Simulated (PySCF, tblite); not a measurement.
# C₂H₄BF₂GeO radical: geometry, infrared bands and EPR parameters

Wanted: the infrared bands and EPR parameters of C₂H₄BF₂GeO radical (`C[C](=O)[GeH][B](F)F`), by calculation.

Programs: tblite 0.8.0 and PySCF 2.14.0, with density-fitted response routines of our own. Each step states its level of theory. These are calculated values for one molecule in the gas phase, unless marked as measured. Atoms count from 0, in the outputs and in this text.

## (1) The molecule as given

11 atoms, charge 0, multiplicity 2; geometry from: force field or distance geometry start.

Bonds of the start (Å): C0–C1 1.50, C1–O2 1.21, C1–Ge3 1.93, Ge3–B4 2.01, B4–F5 1.46, B4–F6 1.43, C0–H7 1.10, C0–H8 1.11, C0–H9 1.14, Ge3–H10 1.54.

## (2) Geometry optimisation with GFN2-xTB

The job: settings as JSON, then the geometry in Å.

```
{"job": {"kind": "relax", "xc": "GFN2-xTB", "basis": "xTB"}, "charge": 0, "multiplicity": 2}
C     -1.500000    -0.542700     0.317400
C     -1.006000     0.834300    -0.003200
O     -1.723200     1.788800     0.189100
Ge     0.795000     1.025100    -0.676900
B      1.934100    -0.599000    -0.328000
F      2.077800    -1.637500    -1.344200
F      2.869000    -0.562600     0.753200
H     -1.788800    -0.981000    -0.644200
H     -0.733400    -1.171200     0.808500
H     -2.363500    -0.474800     1.052100
H      1.444500     2.323400    -0.149800
```

Run with:

```console
> OMP_NUM_THREADS=1 python probes_run.py task.json out
```

One launch serves the whole session: the jobs run in the order shown.

The log of the run:

```text
step      E/eV     max force
  0    -626.03589    3.601
  1    -626.46819    2.402
  2    -626.53271    3.103
  3    -626.68248    0.697
  4    -626.71481    0.525
  5    -626.78116    0.551
  6    -626.79055    0.412
  7    -626.80908    0.289
  8    -626.81567    0.287
  9    -626.82037    0.297
 10    -626.82510    0.220
 11    -626.82866    0.143
 12    -626.83148    0.140
 13    -626.83403    0.193
 14    -626.83760    0.247
 15    -626.84205    0.237
 16    -626.84629    0.181
 17    -626.84974    0.166
 18    -626.85241    0.130
 19    -626.85409    0.095
 20    -626.85532    0.090
 21    -626.85645    0.097
 22    -626.85776    0.113
 23    -626.85961    0.129
 24    -626.86208    0.153
 25    -626.86502    0.158
 26    -626.86839    0.169
 27    -626.87233    0.210
 28    -626.87707    0.203
 29    -626.88228    0.207
 30    -626.88651    0.201
 31    -626.88962    0.144
 32    -626.88997    0.391
 33    -626.89534    0.288
 34    -626.89967    0.186
 35    -626.90837    0.136
 36    -626.91671    0.206
 37    -626.92220    0.191
 38    -626.92692    0.188
 39    -626.93341    0.255
 40    -626.93980    0.470
 41    -626.94592    0.514
 42    -626.95283    0.678
 43    -626.95978    0.156
 44    -626.96393    0.229
 45    -626.97070    0.397
 46    -626.97709    0.237
 47    -626.98209    0.261
 48    -626.98479    0.212
 49    -626.98823    0.207
 50    -626.99081    0.143
 51    -626.99279    0.177
 52    -626.99465    0.175
 53    -626.99648    0.189
 54    -626.99913    0.221
 55    -627.00155    0.192
 56    -627.00354    0.139
 57    -627.00484    0.095
 58    -627.00619    0.089
 59    -627.00786    0.139
 60    -627.00917    0.131
 61    -627.01027    0.077
 62    -627.01101    0.079
 63    -627.01164    0.068
 64    -627.01243    0.069
 65    -627.01320    0.063
 66    -627.01375    0.053
 67    -627.01401    0.080
 68    -627.01424    0.052
 69    -627.01440    0.031
 70    -627.01460    0.033
 71    -627.01471    0.036
 72    -627.01493    0.049
 73    -627.01516    0.059
 74    -627.01552    0.059
 75    -627.01590    0.049
 76    -627.01623    0.050
 77    -627.01650    0.049
 78    -627.01679    0.045
 79    -627.01716    0.043
 80    -627.01755    0.043
 81    -627.01782    0.038
 82    -627.01796    0.042
 83    -627.01805    0.032
 84    -627.01814    0.060
 85    -627.01827    0.037
 86    -627.01847    0.043
 87    -627.01862    0.050
 88    -627.01885    0.054
 89    -627.01920    0.053
 90    -627.01974    0.065
 91    -627.02041    0.092
 92    -627.02116    0.105
 93    -627.02219    0.100
 94    -627.02320    0.078
 95    -627.02402    0.091
 96    -627.02440    0.107
 97    -627.02548    0.098
 98    -627.02635    0.061
 99    -627.02704    0.037
100    -627.02758    0.043
101    -627.02765    0.027
102    -627.02769    0.021
103    -627.02774    0.021
104    -627.02782    0.031
105    -627.02796    0.038
106    -627.02814    0.035
107    -627.02836    0.034
108    -627.02849    0.029
109    -627.02860    0.066
110    -627.02874    0.035
111    -627.02882    0.021
112    -627.02894    0.019
113    -627.02918    0.046
114    -627.02936    0.069
115    -627.02971    0.079
116    -627.02998    0.064
117    -627.03019    0.092
118    -627.03041    0.058
119    -627.03057    0.024
120    -627.03067    0.040
121    -627.03078    0.028
122    -627.03084    0.018
123    -627.03086    0.009
```

The steps of the relaxation: (not every step is listed)

```
step  energy from step 0 (eV)  largest force (eV/Å)
   0                   0.0000                3.6010
   1                  -0.4323                2.4017
   2                  -0.4968                3.1028
   3                  -0.6466                0.6969
   4                  -0.6789                0.5252
   5                  -0.7453                0.5507
   6                  -0.7547                0.4124
   7                  -0.7732                0.2887
   8                  -0.7798                0.2868
  19                  -0.8182                0.0954
  30                  -0.8506                0.2011
  41                  -0.9100                0.5138
  52                  -0.9588                0.1755
  63                  -0.9758                0.0675
  74                  -0.9796                0.0585
  85                  -0.9824                0.0374
  96                  -0.9885                0.1068
 107                  -0.9925                0.0344
 118                  -0.9945                0.0583
 119                  -0.9947                0.0243
 120                  -0.9948                0.0396
 121                  -0.9949                0.0280
 122                  -0.9950                0.0184
 123                  -0.9950                0.0086
```

Close pairs (by a distance rule), those that changed most:

```
   bond  before (Å)  after (Å)  change (Å)
  B4–F5       1.460      1.325      -0.135
  B4–F6       1.430      1.316      -0.113
 C1–Ge3       1.932      2.030      +0.098
  C0–H9       1.136      1.089      -0.047
 Ge3–B4       2.014      2.048      +0.033
  C0–H8       1.106      1.090      -0.016
  C1–O2       1.209      1.200      -0.010
Ge3–H10       1.544      1.536      -0.009
```

The end geometry stands in the next job.

## (3) Infrared spectrum with GFN2-xTB

The job: settings as JSON, then the geometry in Å.

```
{"job": {"kind": "ir", "xc": "GFN2-xTB", "basis": "xTB"}, "charge": 0, "multiplicity": 2}
C     -1.700791    -0.570285     0.073460
C     -0.904854     0.683401     0.192139
O     -1.131842     1.601317     0.930567
Ge     0.779567     0.871436    -0.925832
B      2.155496    -0.408457    -0.112432
F      1.788157    -1.599431     0.337036
F      3.456808    -0.211333    -0.092157
H     -2.140199    -0.600297    -0.923472
H     -1.034049    -1.426965     0.169455
H     -2.485889    -0.615740     0.826212
H      1.223021     2.279025    -0.500939
```

The log of the run:

```text
mode    cm-1     km/mol
  1      40.8      4.78
  2      46.1      0.57
  3      55.3      1.57
  4     119.9      0.88
  5     169.1      1.51
  6     219.9      3.12
  7     240.5      6.61
  8     300.4     25.08
  9     320.0     34.56
 10     433.9     14.57
 11     489.5     40.63
 12     525.4     27.04
 13     564.9     11.18
 14     646.4    137.26
 15     954.3     47.87
 16     968.9      8.89
 17    1081.3    244.89
 18    1140.0    378.08
 19    1235.5    316.46
 20    1351.4     39.23
 21    1427.4     13.69
 22    1431.5     17.16
 23    1741.1    356.49
 24    1815.9    657.16
 25    3000.2      2.34
 26    3006.4      2.06
 27    3025.5     11.49
```

The strongest bands and the atoms that carry them (share of the mass-weighted mode):

```
cm⁻¹  km/mol                       atoms
 490    40.6  H10 55 %, B4 13 %, C1 10 %
 646   137.3                    H10 89 %
 954    47.9   H7 43 %, C0 23 %, C1 16 %
1081   244.9   C1 34 %, H9 29 %, C0 19 %
1140   378.1   B4 56 %, F5 22 %, F6 10 %
1236   316.5            B4 70 %, F6 21 %
1741   356.5            C1 56 %, O2 37 %
1816   657.2                    H10 93 %
```

## (4) EPR parameters: B3LYP/def2-TZVP-core+pcH-1

Same as in step 3 but for these lines:

```diff
@@ -1,2 +1,2 @@
-{"job": {"kind": "ir", "xc": "GFN2-xTB", "basis": "xTB"}, "charge": 0, "multiplicity": 2}
+{"job": {"kind": "epr", "basis": "pcH-1"}, "charge": 0, "multiplicity": 2}
 C     -1.700791    -0.570285     0.073460
```

Method: UKS B3LYP, def2-TZVP-core on Ge, pcH-1 on B C F H O, non-relativistic, mean-field spin-orbit, GIAO.

The log of the run:

```text
UKS, coarse grid
  cycle   1  E = -2455.28864763  |g| = 1.50e+00
  cycle   2  E = -2453.73360888  |g| = 2.11e+00
  cycle   3  E = -2455.16471676  |g| = 9.52e-01
  cycle   4  E = -2455.52962803  |g| = 2.15e-01
  cycle   5  E = -2455.53766257  |g| = 1.17e-01
  cycle   6  E = -2455.54201412  |g| = 2.64e-02
  cycle   7  E = -2455.54220298  |g| = 8.19e-03
  cycle   8  E = -2455.54223888  |g| = 1.87e-03
  cycle   9  E = -2455.54224384  |g| = 1.44e-03
  cycle  10  E = -2455.54224441  |g| = 7.58e-04
UKS, final grid
  cycle   1  E = -2455.54217136  |g| = 7.22e-04
  cycle   2  E = -2455.54217096  |g| = 1.19e-03
  cycle   3  E = -2455.54217164  |g| = 1.49e-04
  cycle   4  E = -2455.54217165  |g| = 9.07e-05
  cycle   5  E = -2455.54217165  |g| = 2.75e-05
E = -2455.54217165 Eh   <S^2> = 0.7568 (exact 0.7500)
g shifts (ppm)      1          2          3
  rmc          -181       -181       -181
  gc              6         23         25
  oz_so        -220       8002      21411
  total        -393       7844      21257
hyperfine (MHz)  atom isotope    a_iso     a_fc   dipolar eigenvalues
    0   13C      11.92      12.00     -3.23     -2.34      5.57
    1   13C      22.01      22.28    -11.55     -4.45     16.01
    2   17O     -17.07     -18.06    -58.19     25.32     32.87
    3  73Ge    -116.11    -118.08    -60.62     29.50     31.12
    4   11B      32.34      32.64     -5.43     -4.32      9.75
    5   19F      27.77      29.71    -36.16    -26.71     62.87
    6   19F       9.35      11.45    -27.16    -20.05     47.22
    7    1H       2.22       2.21     -2.43     -0.04      2.47
    8    1H      -4.44      -4.43     -2.33     -0.96      3.29
    9    1H      -1.98      -1.97     -2.41     -0.84      3.26
   10    1H      35.19      34.96     -7.18      0.32      6.85
```

Run time: 2.7 min. Hardware: 1 thread of Arm Neoverse V2, shared host; peak memory 1.1 GiB.

Principal g values 2.00193, 2.01016, 2.02358; g(iso) = 2.01189, against 2.00232 for a free electron.

Hyperfine couplings; where a row names several nuclei, a(iso) is their mean (it holds for fast rotation or exchange) and the dipolar term the largest among them:

```
    nuclei  isotope  a(iso) (MHz)  a(iso) (G, at g = 2.0023)  largest dipolar term (MHz)
       Ge3     73Ge        -116.1                      -41.4                       -60.6
       H10       1H          35.2                       12.6                        -7.2
        B4      11B          32.3                       11.5                         9.8
        C1      13C          22.0                        7.9                        16.0
    F5, F6      19F          18.6                        6.6                        62.9
        O2      17O         -17.1                       -6.1                       -58.2
        C0      13C          11.9                        4.3                         5.6
H7, H8, H9       1H          -1.4                       -0.5                         3.3
```

Mulliken spin populations:

```
atom  value (e)
  C0       0.02
  C1       0.03
  O2       0.14
 Ge3       0.74
  B4       0.05
  F5       0.01
  F6       0.01
  H7       0.00
  H8       0.00
  H9       0.00
 H10       0.01
```

In first order the couplings over 0.8 MHz of 1H, 11B, 19F give 96 distinct lines over 61.9 G, if the averaged nuclei exchange fast; the same motion can average rows kept apart here too.

The fields below are evaluated on a grid from the run's orbitals.

ELF in a plane through or near 6 of the atoms.

Ten even steps from '0' (0.00) to '9' (1.00):
```
0000000000000000000000000000
0000000000000000000000000000
0000000002431000000000000000
0000000169996000000000000000
0000000599998000110000000000
0000000599998101321000000000
0000000169995113542000000000
0000000014411365652000000000
0000122025311592263100000000
0000377249832586885431000000
0001687712873113612774100000
0001687723220005831774100000
0000366237752029996331000000
0000131048884019996100000000
0000000157863007982000000000
0000000034431000210000000000
0000000000000000000000000000
0000000000000000000000000000
0000000000000000000000000000
0000000000000000000000000000
```
The map spans 12.0 Å across and 9.6 Å up, centred on the molecule. Atoms in the plane (x, y in Å): C0 (1.7, -0.4), C1 (0.9, 0.7), B4 (-2.1, -0.6), F6 (-3.4, -0.5), H8 (1.2, -1.3), H10 (-1.4, 2.2).

On the surface of density 0.002 e/bohr³ the electrostatic potential runs from -1.21 V near O2 to 1.58 V near B4.

The spin density lies nearest to Ge3 56 %; O2 14 %; B4 10 %; C1 8 %.

## (5) What came out

| quantity | value |
| --- | --- |
| strongest single infrared mode (GFN2-xTB) | 1816 cm⁻¹, 657 km/mol |
| zero-point energy (GFN2-xTB) | 37.7 kcal/mol |
| g(iso) (B3LYP) | 2.01189 |
| ⟨S²⟩ | 0.757 (exact 0.75) |
| largest a(iso) (averaged by class) | 73Ge on Ge3, -116.1 MHz |
| potential on the surface of density 0.002 e/bohr³, 1st and 99th percentile | -1.21 V and 1.58 V |

**Reading.** The optimisation took 123 steps and gained 0.995 eV; among the close pairs (by a distance rule), B4–F5 changed most, from 1.460 to 1.325 Å. All 27 modes are real, so the xTB geometry is a minimum. The strongest single mode, at 1816 cm⁻¹, moves mainly H10. GFN2-xTB is a fitted tight-binding method: band positions and strengths are rough. Its intensities can rank the bands wrongly. Most of the unpaired spin sits on Ge3 (0.74 e). The isotropic g lies 9.6 ppt above the free-electron value. The hyperfine terms hold no scalar relativity, which the heavier nuclei need. These values are for one conformer; the search (at its own cheap level) found 2 more, at 0.40, 0.44 kcal/mol, and measured spectra average over such forms.
